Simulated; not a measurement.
# Hg2Pt: one candidate structure

Where does Hg2Pt go from the start given, cubic Laves (C15) type (Fd-3m, No. 227)?

Method: DFT PBE, scalar-relativistic, plane waves, PAW.

### Step 1. Starting point

Symmetry: Fd-3m, No. 227, cubic system. The conventional cell has a = 8.014 Å, b = 8.014 Å, c = 8.014 Å, α = 90.00°, β = 90.00°, γ = 90.00°. Hg (site symmetry -3m) has 6 Hg at 2.83 Å as nearest neighbours. Pt (site symmetry -43m) is surrounded by 12 Hg at 3.32 Å and 4 Pt at 3.47 Å.

Coordinates:

```
CELL_PARAMETERS angstrom
0.00000 4.00699 4.00699
4.00699 0.00000 4.00699
4.00699 4.00699 0.00000
ATOMIC_POSITIONS crystal
Hg 0.62500 0.62500 0.62500
Hg 0.12500 0.62500 0.62500
Hg 0.62500 0.62500 0.12500
Hg 0.62500 0.12500 0.62500
Pt 0.00000 0.00000 0.00000
Pt 0.25000 0.25000 0.25000
```

### Step 2. Quick check of gap, pressure and forces

input.yaml reads:

```yaml
crystal:
  lattice:
    - [0.0, 4.0069911694, 4.0069911694]
    - [4.0069911694, 0.0, 4.0069911694]
    - [4.0069911694, 4.0069911694, 0.0]
  atoms:
    - { symbol: Hg, position: [0.625, 0.625, 0.625] }
    - { symbol: Hg, position: [0.125, 0.625, 0.625] }
    - { symbol: Hg, position: [0.625, 0.625, 0.125] }
    - { symbol: Hg, position: [0.625, 0.125, 0.625] }
    - { symbol: Pt, position: [0.0, 0.0, 0.0] }
    - { symbol: Pt, position: [0.25, 0.25, 0.25] }
basis:
  ecutwfc: 420
kpoints:
  mp_grid: { grid: [4, 4, 4] }
hamiltonian:
  xc: pbe
scf:
  occupations: { method: gaussian, width: 0.1 }
  lower_state_search: "off"
output:
  forces: true
  stress: true
  eigenvalues: true
```

Started as:

```bash
> dft run input.yaml --threads 1 --pin off --max-ram 2560MiB --backend cpu --events-out ev --progress --plain --runs-dir out
```

What it wrote, shortened:

```text
[...]
SCF converged after 7 iterations
Free energy (F): -80296.365100 eV
[...]
E sigma→0 (E₀):  -80296.351618 eV
Entropy (-TS):   -0.026965 eV (-4.494 meV/atom)
Fermi energy:    15.937463 eV
[...]
--- Forces (eV/Å), atoms counted from 1 ---
  atom   1  Hg     0.00000000    -0.00000000     0.00000000
  atom   2  Hg     0.00000000    -0.00000000     0.00000000
  atom   3  Hg     0.00000000    -0.00000000    -0.00000000
  atom   4  Hg     0.00000000    -0.00000000    -0.00000000
  atom   5  Pt     0.00000000    -0.00000000     0.00000000
  atom   6  Pt    -0.00000000    -0.00000000     0.00000000
[...]
--- Stress (GPa, compression-positive) ---
       -3.235667      -0.000000      -0.000000
        0.000000      -3.235667      -0.000000
       -0.000000      -0.000000      -3.235667
  P = ⅓ Tr σ = -3.2357 GPa (-32.357 kbar)
--- Band table (eV; the first three rows and the last of 8) ---
[...]
```

Wall time 3.7 s (1 thread of Arm Neoverse V2, shared host); peak memory 0.4 GiB.

From the probe: pressure -3.2 GPa, largest force 0.00 eV/Å, gap on this mesh none (metal). The gap decides the next run's mesh: 8×8×8 points.

### Step 3. Relaxing cell and atoms

input.yaml, as its differences from that of step 2:

```diff
@@ -15,3 +15,3 @@
 kpoints:
-  mp_grid: { grid: [4, 4, 4] }
+  mp_grid: { grid: [8, 8, 8] }
 hamiltonian:
@@ -20,3 +20,2 @@
   occupations: { method: gaussian, width: 0.1 }
-  lower_state_search: "off"
 output:
@@ -25 +24,6 @@
   eigenvalues: true
+relax:
+  adjacent_minimum: "off"
+  f_tol: 0.01
+  max_steps: 80
+  cell: { stress_tol: 0.05 }
```

Started as:

```bash
> dft run input.yaml --threads 1 --pin off --max-ram 2560MiB --backend cpu --events-out ev --progress --plain --runs-dir out
```

What it wrote:

```text
Warning: RAYON_NUM_THREADS=1 ignored (pool sized by the plan → 1); use --threads N
Engine: dft, aarch64-unknown-linux-gnu
Pseudopotentials: kind: paw
Pseudopotential: Hg, paw, valence charge 20, recommended cutoff 420 eV (normal), Hg.paw
Pseudopotential: Pt, paw, valence charge 18, recommended cutoff 420 eV (normal), Pt.paw
Functional definition: PBE
  parameter kappa = 0.804
  parameter beta = 0.06672455060314922
  exchange = pbe_x(kappa = kappa, mu = beta*pi^2/3)
  correlation = pbe_c(beta = beta)
Crystal: 6 atoms, lattice volume = 128.672 Å³
Basis set: ecut = 420 eV, 2565 PW (Γ), exchange–correlation on 80×80×80 points (8 copies of the dense FFT grid, shifted against one another)
Bands: 70, of which v1, the nominal top of the filled ones, is band 58 counted from 1 (57 counted from 0)
Symmetry: 48 space group operations
Space group: Fd-3m (ITA 227), of the structure as read, at distance tolerance 5.0e-5 Å
k-points: 29 of 512
Non-local potential: Hg, projectors of the file, l = 0: 3, l = 1: 2, l = 2: 2, l = 3: 1
Non-local potential: Pt, projectors of the file, l = 0: 3, l = 1: 2, l = 2: 2, l = 3: 1
PAW form: soft (Blöchl's): semilocal exchange-correlation on the pseudo side does not see the compensation charge
PAW one-centre angular grid: Hg, 590 points (default); XC on 64 Gauss nodes
PAW one-centre angular grid: Pt, 590 points (default); XC on 64 Gauss nodes
Initial density: superposition of atomic densities (neutral atoms: chi_scale 0, normalization atom), corrected by the library's trained network
Initial wavefunctions: pseudopotential atomic-orbital guess
Functional: x = pbe(κ = 0.804, μ = 0.2195149727645171), c = pbe(β = 0.06672455060314922)
SCF iter   1: F=—  HF=-80296.358441 eV  |F-HF|=—  |Δ(HF+E_count)|=         —  Δρ=2.25e-3  dr2=1.14e-2  ethr=1.77e-3  ⟨swp⟩=5.6  Hψ=6885  notcnv=0  defer=35
preconditioner: auto → Kerker (q_TF=auto, 2.682 Å⁻¹)  [metal: Δε(μ)=0.013 eV  Ē_g=10.400 eV  σ=0.100 eV  W_gap=0.07  n_scr=50 (ndim 8)  ℏωp=27.0 eV  f_vac=0.000  D(μ)=2.90/eV (n_scr^D=14)]
SCF iter   2: F=—  HF=-80296.362081 eV  |F-HF|=—  |Δ(HF+E_count)|=   3.64e-3  Δρ=1.26e-3  dr2=4.23e-3  ethr=9.80e-6  ⟨swp⟩=2.0  Hψ=3025  notcnv=0  defer=45
SCF iter   3: F=—  HF=-80296.361884 eV  |F-HF|=—  |Δ(HF+E_count)|=   1.96e-4  Δρ=2.78e-4  dr2=2.44e-4  ethr=3.64e-6  ⟨swp⟩=2.0  Hψ=2142  notcnv=0  defer=45
SCF iter   4: F=—  HF=-80296.361838 eV  |F-HF|=—  |Δ(HF+E_count)|=   4.63e-5  Δρ=1.07e-4  dr2=4.14e-5  ethr=2.10e-7  ⟨swp⟩=2.1  Hψ=2484  notcnv=0  defer=45
SCF iter   5: F=—  HF=-80296.361832 eV  |F-HF|=—  |Δ(HF+E_count)|=   5.87e-6  Δρ=2.78e-5  dr2=1.49e-6  ethr=3.57e-8  ⟨swp⟩=2.0  Hψ=2818  notcnv=0  defer=45
SCF iter   6: F=-80296.361832 eV  HF=-80296.361832 eV  |F-HF|=2.88e-8  |Δ(HF+E_count)|=   1.99e-7  Δρ=7.88e-6  dr2=9.11e-8  ethr=8.62e-11  ⟨swp⟩=8.4  Hψ=10303  notcnv=0
SCF 1 converged in 6 iterations: F = -80296.361832 eV  dr2 = 9.11e-8
relax step   1: F+E_penalty+E_count = -80296.36183185 eV  Δ(F+E_penalty+E_count) = +0.000e0 eV  max|allowed force component| = 3.662e-18 eV/Å  Δτ_max = 0.0000 Å  P = -3.224 GPa  Ω = 128.672 Å³  (6 SCF iters, dr2 threshold 1.00e-7 eV, accepted)
Crystal: 6 atoms, lattice volume = 119.971 Å³
Basis set: ecut = 420 eV, 2397 PW (Γ), exchange–correlation on 80×80×80 points (8 copies of the dense FFT grid, shifted against one another)
Initial density: handed on by an earlier stage of this run
Initial wavefunctions: those handed on with the density
iter 1 solved again at ethr=1.62e-5 eV; its pass at ethr=3.10e-3 eV (dr2=1.88e-2 eV) is discarded
SCF iter   1: F=—  HF=-80296.390909 eV  |F-HF|=—  |Δ(HF+E_count)|=         —  Δρ=3.68e-3  dr2=2.04e-2  ethr=1.62e-5  ⟨swp⟩=1.5  Hψ=8369  notcnv=0
preconditioner: auto → Kerker (q_TF=auto, 2.713 Å⁻¹)  [metal: Δε(μ)=0.073 eV  Ē_g=10.884 eV  σ=0.100 eV  W_gap=0.36  n_scr=50 (ndim 8)  ℏωp=28.0 eV  f_vac=0.000  D(μ)=2.78/eV (n_scr^D=14)]
SCF iter   2: F=—  HF=-80296.386954 eV  |F-HF|=—  |Δ(HF+E_count)|=   3.96e-3  Δρ=2.06e-3  dr2=6.77e-3  ethr=1.62e-5  ⟨swp⟩=1.0  Hψ=2030  notcnv=0
SCF iter   3: F=—  HF=-80296.385296 eV  |F-HF|=—  |Δ(HF+E_count)|=   1.66e-3  Δρ=5.05e-4  dr2=4.04e-4  ethr=5.84e-6  ⟨swp⟩=2.1  Hψ=2977  notcnv=0
SCF iter   4: F=—  HF=-80296.385267 eV  |F-HF|=—  |Δ(HF+E_count)|=   2.85e-5  Δρ=1.20e-4  dr2=2.68e-5  ethr=3.48e-7  ⟨swp⟩=2.2  Hψ=3539  notcnv=0
SCF iter   5: F=—  HF=-80296.385262 eV  |F-HF|=—  |Δ(HF+E_count)|=   4.92e-6  Δρ=3.91e-5  dr2=3.52e-6  ethr=2.31e-8  ⟨swp⟩=2.0  Hψ=3083  notcnv=0
SCF iter   6: F=-80296.385262 eV  HF=-80296.385262 eV  |F-HF|=9.77e-8  |Δ(HF+E_count)|=   6.85e-7  Δρ=9.89e-6  dr2=1.53e-7  ethr=5.17e-10  ⟨swp⟩=6.2  Hψ=8232  notcnv=0
SCF 2 converged in 6 iterations: F = -80296.385262 eV  dr2 = 1.53e-7
relax step   2: F+E_penalty+E_count = -80296.38526164 eV  Δ(F+E_penalty+E_count) = -2.343e-2 eV  max|allowed force component| = 6.553e-18 eV/Å  Δτ_max = 0.0000 Å  P = +3.012 GPa  Ω = 119.971 Å³  energy of the carried Pulay correction = +3.082e-3 eV  (6 SCF iters, dr2 threshold 6.00e-7 eV, accepted)
Crystal: 6 atoms, lattice volume = 124.022 Å³
Basis set: ecut = 420 eV, 2421 PW (Γ), exchange–correlation on 80×80×80 points (8 copies of the dense FFT grid, shifted against one another)
iter 1 solved again at ethr=2.97e-6 eV; its pass at ethr=3.10e-3 eV (dr2=3.45e-3 eV) is discarded
SCF iter   1: F=—  HF=-80296.417832 eV  |F-HF|=—  |Δ(HF+E_count)|=         —  Δρ=1.74e-3  dr2=4.81e-3  ethr=2.97e-6  ⟨swp⟩=2.8  Hψ=9264  notcnv=0
preconditioner: auto → Kerker (q_TF=auto, 2.698 Å⁻¹)  [metal: Δε(μ)=0.067 eV  Ē_g=10.681 eV  σ=0.100 eV  W_gap=0.34  n_scr=50 (ndim 8)  ℏωp=27.5 eV  f_vac=0.000  D(μ)=2.77/eV (n_scr^D=14)]
SCF iter   2: F=—  HF=-80296.416908 eV  |F-HF|=—  |Δ(HF+E_count)|=   9.24e-4  Δρ=9.65e-4  dr2=1.58e-3  ethr=2.97e-6  ⟨swp⟩=1.8  Hψ=2693  notcnv=0
SCF iter   3: F=—  HF=-80296.416537 eV  |F-HF|=—  |Δ(HF+E_count)|=   3.71e-4  Δρ=2.33e-4  dr2=1.01e-4  ethr=1.36e-6  ⟨swp⟩=2.0  Hψ=2933  notcnv=0
SCF iter   4: F=—  HF=-80296.416513 eV  |F-HF|=—  |Δ(HF+E_count)|=   2.39e-5  Δρ=4.48e-5  dr2=4.92e-6  ethr=8.75e-8  ⟨swp⟩=2.3  Hψ=2668  notcnv=0
iter 5 did not close the SCF: its close was put off for the readings that it lacked (scf_convergence_deferred on its scf_iter line)
SCF iter   5: F=-80296.416512 eV  HF=-80296.416512 eV  |F-HF|=2.88e-7  |Δ(HF+E_count)|=   6.25e-7  Δρ=1.27e-5  dr2=4.21e-7  ethr=4.24e-9  ⟨swp⟩=2.0  Hψ=3014  notcnv=0
SCF iter   6: F=-80296.416512 eV  HF=-80296.416512 eV  |F-HF|=5.20e-9  |Δ(HF+E_count)|=   5.63e-8  Δρ=3.42e-6  dr2=1.67e-8  ethr=3.63e-10  ⟨swp⟩=2.3  Hψ=6272  notcnv=0
SCF 3 converged in 6 iterations: F = -80296.416512 eV  dr2 = 1.67e-8
relax step   3: F+E_penalty+E_count = -80296.41651221 eV  Δ(F+E_penalty+E_count) = -3.125e-2 eV  max|allowed force component| = 8.481e-18 eV/Å  Δτ_max = 0.0000 Å  P = -0.294 GPa  Ω = 124.022 Å³  energy of the carried Pulay correction = +1.621e-3 eV  (6 SCF iters, dr2 threshold 6.00e-7 eV, accepted)
Crystal: 6 atoms, lattice volume = 123.625 Å³
iter 1 solved again at ethr=1.73e-8 eV; its pass at ethr=3.10e-3 eV (dr2=2.00e-5 eV) is discarded
SCF iter   1: F=—  HF=-80296.417037 eV  |F-HF|=—  |Δ(HF+E_count)|=         —  Δρ=1.73e-4  dr2=4.68e-5  ethr=1.73e-8  ⟨swp⟩=2.6  Hψ=7679  notcnv=0
eigensolver tolerance schedule calibrated: the retry pair's looser diagonalisation under-reported the residual by θ = 0.57 (0.11/decade); ethr = c·dr2/N_el runs at the constant in force after the calibration composes with the one it found (an armed cap, an earlier calibration), c = 8.4e-2
preconditioner: auto → Kerker (q_TF=auto, 2.699 Å⁻¹)  [metal: Δε(μ)=0.068 eV  Ē_g=10.688 eV  σ=0.100 eV  W_gap=0.34  n_scr=50 (ndim 8)  ℏωp=27.5 eV  f_vac=0.000  D(μ)=2.78/eV (n_scr^D=14)]
SCF iter   2: F=—  HF=-80296.417027 eV  |F-HF|=—  |Δ(HF+E_count)|=   9.73e-6  Δρ=9.42e-5  dr2=1.47e-5  ethr=1.73e-8  ⟨swp⟩=2.2  Hψ=2820  notcnv=0
SCF iter   3: F=—  HF=-80296.417024 eV  |F-HF|=—  |Δ(HF+E_count)|=   3.48e-6  Δρ=2.26e-5  dr2=9.88e-7  ethr=1.07e-8  ⟨swp⟩=2.0  Hψ=2956  notcnv=0
iter 4 did not close the SCF: its close was put off for the readings that it lacked (scf_convergence_deferred on its scf_iter line)
SCF iter   4: F=-80296.417023 eV  HF=-80296.417023 eV  |F-HF|=2.94e-8  |Δ(HF+E_count)|=   6.31e-8  Δρ=5.21e-6  dr2=5.59e-8  ethr=7.19e-10  ⟨swp⟩=2.0  Hψ=2814  notcnv=0
iter 5 did not close the SCF: its close was put off for the readings that it lacked (scf_convergence_deferred on its scf_iter line)
SCF iter   5: F=-80296.417023 eV  HF=-80296.417023 eV  |F-HF|=3.35e-9  |Δ(HF+E_count)|=   7.65e-9  Δρ=1.72e-6  dr2=4.97e-9  ethr=4.07e-11  ⟨swp⟩=2.0  Hψ=2966  notcnv=0
SCF iter   6: F=-80296.417023 eV  HF=-80296.417023 eV  |F-HF|=2.33e-10  |Δ(HF+E_count)|=  7.57e-10  Δρ=4.26e-7  dr2=4.65e-10  ethr=3.61e-12  ⟨swp⟩=1.0  Hψ=5765  notcnv=0
SCF 4 converged in 6 iterations: F = -80296.417023 eV  dr2 = 4.65e-10
relax step   4: F+E_penalty+E_count = -80296.41702345 eV  Δ(F+E_penalty+E_count) = -5.112e-4 eV  max|allowed force component| = 8.866e-18 eV/Å  Δτ_max = 0.0000 Å  P = -0.004 GPa  Ω = 123.625 Å³  energy of the carried Pulay correction = +1.762e-3 eV  (6 SCF iters, dr2 threshold 2.16e-7 eV, accepted)
Initial wavefunctions: pseudopotential atomic-orbital guess (no wavefunctions were taken with the density)
iter 1 solved again at ethr=9.96e-8 eV; its pass at ethr=3.10e-3 eV (dr2=1.16e-4 eV) is discarded
SCF iter   1: F=—  HF=-80296.415125 eV  |F-HF|=—  |Δ(HF+E_count)|=         —  Δρ=1.14e-4  dr2=2.82e-6  ethr=9.96e-8  ⟨swp⟩=3.0  Hψ=11840  notcnv=0
preconditioner: auto → Kerker (q_TF=auto, 2.699 Å⁻¹)  [metal: Δε(μ)=0.068 eV  Ē_g=10.690 eV  σ=0.100 eV  W_gap=0.34  n_scr=50 (ndim 8)  ℏωp=27.5 eV  f_vac=0.000  D(μ)=2.78/eV (n_scr^D=14)]
SCF iter   2: F=—  HF=-80296.415120 eV  |F-HF|=—  |Δ(HF+E_count)|=   4.59e-6  Δρ=5.89e-5  dr2=6.80e-7  ethr=2.43e-9  ⟨swp⟩=2.0  Hψ=3605  notcnv=0
SCF iter   3: F=—  HF=-80296.415121 eV  |F-HF|=—  |Δ(HF+E_count)|=   4.81e-7  Δρ=7.24e-6  dr2=1.81e-8  ethr=5.86e-10  ⟨swp⟩=2.0  Hψ=3293  notcnv=0
SCF iter   4: F=—  HF=-80296.415121 eV  |F-HF|=—  |Δ(HF+E_count)|=   7.41e-9  Δρ=4.89e-7  dr2=6.17e-10  ethr=1.56e-11  ⟨swp⟩=2.0  Hψ=2937  notcnv=0
SCF iter   5: F=—  HF=-80296.415121 eV  |F-HF|=—  |Δ(HF+E_count)|=  1.46e-11  Δρ=1.47e-7  dr2=7.55e-11  ethr=1.00e-12  ⟨swp⟩=1.0  Hψ=2030  notcnv=0
SCF iter   6: F=-80296.415121 eV  HF=-80296.415121 eV  |F-HF|=0.00e0  |Δ(HF+E_count)|=  2.91e-11  Δρ=5.35e-8  dr2=6.56e-12  ethr=1.00e-12  ⟨swp⟩=4.9  Hψ=6520  notcnv=0
SCF 5 converged in 6 iterations: F = -80296.415121 eV  dr2 = 6.56e-12
relax step   5: F+E_penalty+E_count = -80296.41512079 eV  Δ(F+E_penalty+E_count) = +1.903e-3 eV  max|allowed force component| = 1.108e-17 eV/Å  Δτ_max = 0.0000 Å  P = +0.004 GPa  Ω = 123.625 Å³  stress off target by 4.03e-3 GPa  SCF on the basis re-selected at this cell (its energy is not comparable with the rows above)  (6 SCF iters)
basis re-selected at this cell: Δ(F+E_penalty+E_count) = +1.903e-3 eV, ΔP = +0.008 GPa vs the last step (what re-selecting the basis moved, of the pressure what is left beyond the Pulay correction that the steps carried, after the strain that the cell walked since its last selection, with what the two solves' SCF thresholds leave and, on support functions, any second-order correction that the steps lacked; it is no measure of the basis error at this ecutwfc). This SCF's stress stands 4.03e-3 GPa from its target on what of the cell is left free (relax.cell.stress_tol is 5.00e-2 GPa) and its largest allowed force component is 1.11e-17 eV/Å (relax.f_tol is 1.00e-2 eV/Å): within both
SCF converged after 6 iterations
Free energy (F): -80296.415121 eV
Harris-Foulkes:  -80296.415121 eV  (|F-HF|=0.00e0)
Internal energy: -80296.401205 eV  (E = F + TS)
E sigma→0 (E₀):  -80296.408163 eV
Entropy (-TS):   -0.013915 eV (-2.319 meV/atom)
Fermi energy:    17.022335 eV
--- Per-component energies (eV) ---
  E_band       = -1865.007378
  E_kinetic    = 3687.935132
  E_local      = -13371.116858  (includes V_loc(G=0)·N_el)
  E_nonlocal   = 692.226767
  E_hartree    = 5556.462914
  E_xc         = -1402.628477
  E_vxc        = -1651.510242  (∫ρ·V_xc dr)
  E_paw        = -58683.270286  (= ΣΔE_a)
  E_vpaw       = -2335.472237  (= ΣTr[D̂ρ^β])
  E_aug_tail   = 0.003989  (compensation charges beyond the density's cutoff)
  E_ewald      = -16776.014387
  E_smearing   = -0.013915  (= −TS)
  E_closure    = -0.000000  (closes the sum)
  Σ components = -80296.415121   (vs F -80296.415121, Δ=0.00e0)
--- Forces (eV/Å), atoms counted from 1 ---
  atom   1  Hg     0.00000000    -0.00000000     0.00000000
  atom   2  Hg     0.00000000    -0.00000000    -0.00000000
  atom   3  Hg     0.00000000    -0.00000000     0.00000000
  atom   4  Hg     0.00000000    -0.00000000     0.00000000
  atom   5  Pt     0.00000000    -0.00000000    -0.00000000
  atom   6  Pt     0.00000000     0.00000000     0.00000000
  max |Σ_I F_I| component: 2.89e-18 eV/Å
--- Stress (GPa, compression-positive) ---
        0.004030      -0.000000       0.000000
        0.000000       0.004030      -0.000000
        0.000000      -0.000000       0.004030
  P = ⅓ Tr σ = 0.0040 GPa (0.040 kbar)
--- Band table (eV; the first three rows and the last of 29) ---
  k-point 0: bands = ["-98.4867", "-98.4782", "-98.4782", "-98.4782", "-80.0417", "-80.0410", "-47.1642", "-47.0211", "-47.0211", "-47.0211", "-46.9082", "-46.9082", "-46.8793", "-46.8793", "-46.8793", "-46.8457", "-46.8457", "-46.8457", "-34.3141", "-34.3141", "-34.3141", "-34.3032", "-34.3032", "-34.3032", "5.8737", "7.7205", "7.7205", "7.7205", "8.2182", "8.3033", "8.3033", "8.9511", "8.9511", "8.9511", "10.2853", "10.2853", "10.2853", "10.3333", "10.3333", "10.3333", "10.3500", "10.3500", "11.4729", "11.4729", "11.4729", "14.2199", "14.2199", "14.5606", "14.5606", "14.5606", "14.8428", "14.8433", "14.8433", "14.8433", "15.9434", "15.9434", "17.8369", "18.3763", "18.3763", "18.3763", "18.5405", "18.5405", "18.5405", "19.3435", "21.7917", "21.7917", "22.3555", "22.3555", "22.3555", "28.1748"]
  k-point 1: bands = ["-98.4864", "-98.4784", "-98.4782", "-98.4782", "-80.0417", "-80.0410", "-47.1596", "-47.0232", "-47.0200", "-47.0200", "-46.9072", "-46.9072", "-46.8820", "-46.8795", "-46.8795", "-46.8477", "-46.8477", "-46.8457", "-34.3142", "-34.3142", "-34.3139", "-34.3034", "-34.3031", "-34.3031", "5.9760", "7.7484", "7.7829", "7.7829", "8.3176", "8.3421", "8.3421", "8.9402", "8.9897", "8.9897", "10.2023", "10.2275", "10.2275", "10.2826", "10.3245", "10.3245", "10.3318", "10.3318", "11.2867", "11.2867", "11.4729", "13.7804", "14.2620", "14.2620", "14.4198", "14.6177", "14.6177", "14.8470", "14.8470", "15.4741", "15.9276", "15.9276", "17.3177", "18.0466", "18.0466", "18.2874", "18.9803", "18.9847", "18.9847", "20.1163", "21.0115", "21.0115", "23.0242", "23.4288", "23.4288", "27.6187"]
  k-point 2: bands = ["-98.4858", "-98.4791", "-98.4782", "-98.4782", "-80.0416", "-80.0411", "-47.1476", "-47.0291", "-47.0173", "-47.0173", "-46.9043", "-46.9043", "-46.8885", "-46.8800", "-46.8800", "-46.8530", "-46.8530", "-46.8457", "-34.3144", "-34.3144", "-34.3135", "-34.3038", "-34.3028", "-34.3028", "6.2453", "7.8439", "7.9286", "7.9286", "8.4817", "8.4817", "8.5894", "8.9454", "9.1073", "9.1073", "9.8404", "10.0286", "10.0286", "10.2762", "10.2979", "10.2979", "10.3202", "10.3202", "10.8282", "10.8282", "11.4728", "12.4041", "14.2971", "14.3315", "14.3315", "14.7280", "14.7280", "14.9148", "14.9148", "15.8212", "15.9031", "15.9031", "16.5367", "17.8293", "17.8293", "18.7058", "18.9665", "18.9850", "18.9850", "20.9763", "20.9763", "22.2663", "24.3549", "24.8224", "24.8224", "26.4004"]
  k-point 28: bands = ["-98.4824", "-98.4824", "-98.4782", "-98.4782", "-80.0414", "-80.0414", "-47.0857", "-47.0857", "-47.0055", "-47.0055", "-46.9018", "-46.9018", "-46.8876", "-46.8876", "-46.8704", "-46.8704", "-46.8594", "-46.8594", "-34.3156", "-34.3156", "-34.3086", "-34.3086", "-34.3017", "-34.3017", "7.6682", "7.6682", "8.3182", "8.3182", "8.9249", "8.9249", "8.9408", "8.9408", "9.4488", "9.4488", "9.4814", "9.4814", "9.8083", "9.8083", "10.0235", "10.0235", "10.1994", "10.1994", "10.3360", "10.3360", "10.9557", "10.9557", "12.9428", "12.9428", "14.8449", "14.8449", "14.9951", "14.9951", "15.6382", "15.6382", "15.8069", "15.8069", "15.8324", "15.8324", "18.5723", "18.5723", "19.1105", "19.1105", "23.4534", "23.4534", "24.1416", "24.1416", "24.4176", "24.4176", "25.4933", "25.4933"]
--- Relaxed structure (4 steps of the walk, 4 accepted, 1 SCFs on fresh bases) ---
  F+E_penalty+E_count = -80296.41512079 eV   max|allowed force component| = 1.108e-17 eV/Å   (the final SCF, on the basis selected at the relaxed cell)
  cell:  # Å, volume = 123.6251 Å³
    - [1.0254436158879336e-33, 3.953898890392184, 3.953898890392184]
    - [3.953898890392184, -5.095371459665206e-35, 3.953898890392184]
    - [3.953898890392184, 3.953898890392184, 2.4203017156254057e-34]
  atoms:
    - { symbol: Hg, position: [0.625, 0.625, 0.625] }
    - { symbol: Hg, position: [0.125, 0.625, 0.625] }
    - { symbol: Hg, position: [0.625, 0.625, 0.125] }
    - { symbol: Hg, position: [0.625, 0.125, 0.625] }
    - { symbol: Pt, position: [1.4742002223291703e-34, -9.476631235800522e-35, -7.636867534359498e-35] }
    - { symbol: Pt, position: [0.25, 0.25, 0.25] }
```

Wall time 69 s (1 thread of Arm Neoverse V2, shared host); peak memory 0.51 GiB.

Step by step:

| step | E - E(step 1) (eV/cell) | largest force component (eV/Å) | pressure (GPa) | volume (Å³) |
| --- | --- | --- | --- | --- |
| 1 | 0.0000 | 0.0000 | -3.22 | 128.67 |
| 2 | -0.0234 | 0.0000 | 3.01 | 119.97 |
| 3 | -0.0547 | 0.0000 | -0.29 | 124.02 |
| 4 | -0.0552 | 0.0000 | 0.00 | 123.63 |
| 5 | -0.0533 | 0.0000 | 0.00 | 123.63 |

Step 1 is the start. Step 5 repeats the geometry before it on a plane-wave basis chosen anew for that cell, so its energy need not be comparable with the rows above.

Lengths and angles in the start's conventional setting:

|  | before | after | change |
| --- | --- | --- | --- |
| a (Å) | 8.014 | 7.908 | -1.3 % |
| b (Å) | 8.014 | 7.908 | -1.3 % |
| c (Å) | 8.014 | 7.908 | -1.3 % |
| volume (Å³/atom) | 21.45 | 20.60 | -3.9 % |
| shortest distance (Å) | 2.833 | 2.796 | -1.3 % |
| space group (0.01 Å) | Fd-3m | Fd-3m | same |

The run keeps the 48 symmetry operations of the start, so it could not have lowered the symmetry.

(Continued in part 2 of 2.)
